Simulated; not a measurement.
MoI:

```xyz
2
Lattice="3.6233 0.0000 0.0000 0.0000 3.6233 0.0000 0.0000 0.0000 5.0421" Properties=species:S:1:pos:R:3 pbc="T T T"
Mo    1.8116    1.8116    2.5210
I     0.0000    0.0000    2.5210
```

The cell was built by a generator and needn't be a form met in nature.

- Program: an electronic-structure code
- Task: relaxation of cell and atoms
- Functional: PBE
- Dispersion: D3(BJ)
- Potentials or basis: built-in PAW
- Cutoff: 420 eV (not typed: the program's choice for these potentials)
- k mesh: 7 × 7 × 5
- Occupations: fermi-dirac, width 0.05 eV
- Spin: no spin polarisation

At the start: volume 33.10 Å³/atom.

How do energy, volume and symmetry change on relaxing?

It ends after 17 steps and the volume is 22.78 Å³/atom (-31.2 %); space group P4/mmm (No. 123, to 0.05 Å).

The path:
```tsv
step	energy change (eV)	largest force (eV/Å)	volume (Å³)
1	0.0000	0.0000	66.19
2	-0.3883	0.0000	70.76
3	-0.5284	0.0000	67.97
4	-0.7033	0.0000	64.68
5	-0.9111	0.0000	61.29
6	-1.1482	0.0000	57.47
7	-1.4015	0.0000	53.51
8	-1.6491	0.0000	49.99
9	-1.8474	0.0000	46.53
10	-1.8632	0.0000	45.49
11	-1.8642	0.0000	45.83
12	-1.8646	0.0000	45.75
13	-1.8648	0.0000	45.55
14	-1.8649	0.0000	45.61
15	-1.8650	0.0000	45.55
16	-1.8650	0.0000	45.57
17	-1.8645	0.0000	45.57
```

Final structure:
```
Mo I
1.0
     3.83589    0.00000    0.00000
     0.00000    3.83589    0.00000
     0.00000    0.00000    3.09678
Mo I
1 1
Cartesian
  1.9179 1.9179 1.5484
  0.0000 0.0000 1.5484
```

Caveat: the volume moved by over 15 %; the plane-wave basis is chosen anew once the cell has moved, so the energies of steps on either side of that aren't comparable; an odd number of electrons without spin polarisation forces a metal; a magnetic or distorted state may lie lower.

Run time: the PBE+D3(BJ) cell relaxation behind this (2 atoms in its input) needed 22 s on 2 threads of Arm Neoverse V2, with a peak memory of 0.35 GiB. Command: `dft run input.yaml --threads 2 --pin off --max-ram 5632MiB --backend cpu --events-out ev --progress --plain --runs-dir out`. The host was shared, so the time is rough. The program was a development build.
